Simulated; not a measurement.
# Ag2Cl2F: the cost of one run

Computed with an electronic-structure code (DFT PBE+D3(BJ), scalar-relativistic, plane waves, PAW, unless a step's input says otherwise).

2 further runs of the same task are left out: 2 set aside as unsound or not needed.

## Step 1: The structure to begin with

It takes space group Fm-3m (No. 225, cubic). The conventional cell has a = 5.546 Å, b = 5.546 Å, c = 5.546 Å, α = 90.00°, β = 90.00°, γ = 90.00°. Around Ag (site symmetry m-3m) lie 6 Cl at 2.77 Å. Around Cl (site symmetry m-3m) lie 6 Ag at 2.77 Å.

As a file:

```cif
data_structure
_symmetry_space_group_name_H-M 'P 1'
_symmetry_Int_Tables_number 1
_cell_length_a 3.9218
_cell_length_b 3.9218
_cell_length_c 3.9218
_cell_angle_alpha 60.000
_cell_angle_beta 60.000
_cell_angle_gamma 60.000
_cell_volume 42.65
loop_
_atom_site_label
_atom_site_type_symbol
_atom_site_fract_x
_atom_site_fract_y
_atom_site_fract_z
_atom_site_occupancy
Ag1 Ag 0.50000 0.50000 0.50000 1
Cl1 Cl 0.00000 0.00000 0.00000 1
```

Source of the structure: the Crystallography Open Database.

## Step 6: The grid

Atoms count from 1 in the order of the input.

F is moved over the surface cell at a fixed height above a rigid substrate; the origin of the map has the adsorbate above Cl4; the height is held at 2.50 Å.

First coordinate, position of F5 along the first surface vector, from above Cl4: 8 values from 0.000 to 0.875, periodic. Second coordinate, position of F5 along the second surface vector, from above Cl4: 8 values from 0.000 to 0.875, periodic.

Nothing else is relaxed. Points are written as (first, second).

The two vectors of the plane (Å): (3.897, 0.000, 0.000); (0.000, 3.897, 0.000).

(The set-up runs are not shown.)

## Step 7: The run at (2/8, 2/8) of the map's two axes

File input.yaml:

```yaml
crystal:
  lattice:
    - [3.8966246552, 0.0, 0.0]
    - [0.0, 3.8966246552, 0.0]
    - [0.0, 0.0, 20.1478732958]
  atoms:
    - { symbol: Ag, position: [0.0, 0.0, 0.1985321201] }
    - { symbol: Cl, position: [0.5, 0.5, 0.1985321201] }
    - { symbol: Ag, position: [0.5, 0.5, 0.3337564355] }
    - { symbol: Cl, position: [0.0, 0.0, 0.3398807008] }
    - { symbol: F, position: [0.25, 0.25, 0.4639632759], spin: 1.0 }
basis:
  ecutwfc: 420
kpoints:
  mp_grid: { grid: [7, 7, 1] }
hamiltonian:
  xc: pbe
  dispersion: d3bj
scf:
  occupations: { method: gaussian, width: 0.05 }
output:
  forces: true
  eigenvalues: true
  populations: true
magnetization:
  spin_polarized: true
efield:
  axis: 3
  dipole_correction: true
  ramp_width: 0.04
```

On the command line:

```bash
$ dft run input.yaml --threads 1 --pin off --max-ram 3072MiB --backend cpu --events-out ev --progress --plain --runs-dir out
```

Q: Estimate wall time and peak memory on 1 thread of Intel Xeon Platinum 8259CL at 2.50GHz (Skylake/Cascade Lake), shared host.

About 58 s, with a peak of 0.66 GiB.
